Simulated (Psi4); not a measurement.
# SrF (SMILES [F][Sr]) at U-wB97M-V/def2-TZVPP (core potential)

What is the vertical ionisation energy of SrF at U-wB97M-V/def2-TZVPP (core potential)? 

Program for the calculation: Psi4 1.11.

3 further runs of the same task are left out: 2 that didn't finish, 1 set aside as unsound or not needed.

### Step 1. The system as given

SrF: 2 atoms, total charge 0, spin state doublet. SMILES: `[F][Sr]`. The coordinates come from a PBE0-D4/def2-TZVP relaxation.

Bond lengths: F1–Sr2 2.082 Å.

### Step 2. A single-point energy at U-wB97M-V/def2-TZVPP (core potential)

calc.in reads:

```
memory 2200 mb

molecule molecule1 {
  0 2
  F      0.000000     0.000000    -0.069330
  Sr     0.000000     0.000000     2.012350
  symmetry c1
}

set {
  reference            uks
  puream               true
  e_convergence        1e-09
  d_convergence        1e-08
  scf_type             pk
  dft_radial_points    99
  dft_spherical_points 590
  maxiter              100
}

result = energy('wb97m-v/def2-TZVPP')
```

On the command line:

```sh
$ psi4 -i calc.in -o calc.out -n 1
```

calc.out:

```text
[...]
    !!!  WARNING: ECP capability is in beta. Please check occupations closely.  !!!
[...]
  Running in c1 symmetry.
[...]
  Nuclear repulsion =   22.878611967401334
[...]
  Multiplicity = 2
[...]
  Nalpha       = 10
  Nbeta        = 9
[...]
    Number of basis functions: 71
[...]
   @UKS iter   1:  -130.41402961854803   -2.41387e-01   8.66808e-03 DIIS/ADIIS
[...]
   @UKS iter  13:  -130.56399405777691   -1.16529e-12   1.52961e-09 DIIS
[...]
   @S^2 Observed:                7.501141677E-01
[...]
    Orbital Energies [Eh]
    ---------------------
    Alpha Occupied:
       1A    -24.774775     2A     -1.710503     3A     -1.186719
       4A     -0.992159     5A     -0.992159     6A     -0.968290
       7A     -0.430593     8A     -0.428395     9A     -0.428395
      10A     -0.193303
    Alpha Virtual:
      11A      0.003320    12A      0.003320    13A      0.021517
      14A      0.051436    15A      0.051440    16A      0.072671
      17A      0.080022    18A      0.080022    19A      0.094279
      20A      0.135925    21A      0.135925    22A      0.145544
      23A      0.145545    24A      0.152802    25A      0.172758
[...]
  @UKS Final Energy:  -130.56399405777691
   => Energetics <=
    Nuclear Repulsion Energy =             22.8786119674013335
    One-Electron Energy =                -236.6364213166321520
    Two-Electron Energy =                  93.3359852641152798
    DFT Exchange-Correlation Energy =     -10.2190920820881246
    Empirical Dispersion Energy =           0.0000000000000000
    VV10 Nonlocal Energy =                  0.0769221094267573
    Total Energy =                       -130.5639940577769096
[...]
 Multipole Moments:
 ------------------------------------------------------------------------------------
     Multipole            Electronic (a.u.)      Nuclear  (a.u.)        Total (a.u.)
 ------------------------------------------------------------------------------------
 L = 1.  Multiply by 2.5417464519 to convert [e a0] to [Debye]
 Dipole X            :         -0.0000001            0.0000000           -0.0000001
 Dipole Y            :         -0.0000001            0.0000000           -0.0000001
 Dipole Z            :         23.5001831          -22.1214492            1.3787339
 Magnitude           :                                                    1.3787339
[...]
```

It took 13 s on 1 thread of AMD EPYC 9R45 (Zen 5), shared host; peak memory 0.77 GiB.

### Step 3. The singlet cation at the same level

fsr_ase.py reads:

```python
import numpy as np
from ase.calculators.psi4 import Psi4
from ase import Atoms

mol = Atoms(['F', 'Sr'], positions=[
    [0.000000, 0.000000, -0.069330],
    [0.000000, 0.000000, 2.012350],
])
calc = Psi4(atoms=mol, method='wb97m-v', basis='def2-TZVPP', memory='2200MB', num_threads=1, charge=1, multiplicity=1, label='psi4-calc')
calc.psi4.set_options({'puream': True, 'e_convergence': 1e-09, 'd_convergence': 1e-08, 'scf_type': 'pk', 'dft_radial_points': 99, 'dft_spherical_points': 590})
mol.calc = calc

print(f'energy: {mol.get_potential_energy():.6f} eV')
```

On the command line:

```sh
$ python fsr_ase.py
```

psi4-calc.dat:

```text
[...]
    !!!  WARNING: ECP capability is in beta. Please check occupations closely.  !!!
[...]
  Running in c1 symmetry.
[...]
  Nuclear repulsion =   22.878611967401330
[...]
  Multiplicity = 1
[...]
  Nalpha       = 9
  Nbeta        = 9
[...]
    Number of basis functions: 71
[...]
   @RKS iter   1:  -130.22456202640993   -5.19289e-02   8.53756e-03 DIIS/ADIIS
[...]
   @RKS iter  11:  -130.36732437821212   -3.24007e-12   3.37443e-09 DIIS
[...]
    Orbital Energies [Eh]
    ---------------------
    Doubly Occupied:
       1A    -24.957338     2A     -1.942504     3A     -1.370452
       4A     -1.223554     5A     -1.223554     6A     -1.192303
       7A     -0.609536     8A     -0.604981     9A     -0.604981
[...]
  @RKS Final Energy:  -130.36732437821212
   => Energetics <=
    Nuclear Repulsion Energy =             22.8786119674013300
    One-Electron Energy =                -232.8045273138167772
    Two-Electron Energy =                  89.6618622605254671
    DFT Exchange-Correlation Energy =     -10.1778461742130908
    Empirical Dispersion Energy =           0.0000000000000000
    VV10 Nonlocal Energy =                  0.0745748818909403
    Total Energy =                       -130.3673243782121176
[...]
 Multipole Moments:
 ------------------------------------------------------------------------------------
     Multipole            Electronic (a.u.)      Nuclear  (a.u.)        Total (a.u.)
 ------------------------------------------------------------------------------------
 L = 1.  Multiply by 2.5417464519 to convert [e a0] to [Debye]
 Dipole X            :          0.0000000            0.0000000            0.0000000
 Dipole Y            :         -0.0000000            0.0000000           -0.0000000
 Dipole Z            :         25.3393433          -22.1214492            3.2178941
 Magnitude           :                                                    3.2178941
[...]
```

Standard output:

```text
energy: -3547.475589 eV
```

Wall time 8.7 s (1 thread of AMD EPYC 9R45 (Zen 5), shared host); peak memory 0.78 GiB.

### Step 4. Results

At U-wB97M-V/def2-TZVPP (core potential):

```
                                          quantity          value
                         doublet SrF: total energy  -130.56399 Eh
                        doublet SrF: dipole moment         3.50 D
   doublet SrF: HOMO energy (highest over α and β)       -5.26 eV
    doublet SrF: LUMO energy (lowest over α and β)       -0.07 eV
                                 doublet SrF: ⟨S²⟩          0.750
                      singlet cation: total energy  -130.36732 Eh
                       singlet cation: HOMO energy      -16.46 eV
                       singlet cation: LUMO energy       -5.92 eV
                     singlet cation: HOMO–LUMO gap       10.55 eV
vertical ionisation energy (to the singlet cation)       5.352 eV
```

The vertical ionisation energy comes to 5.35 eV (123 kcal/mol). 
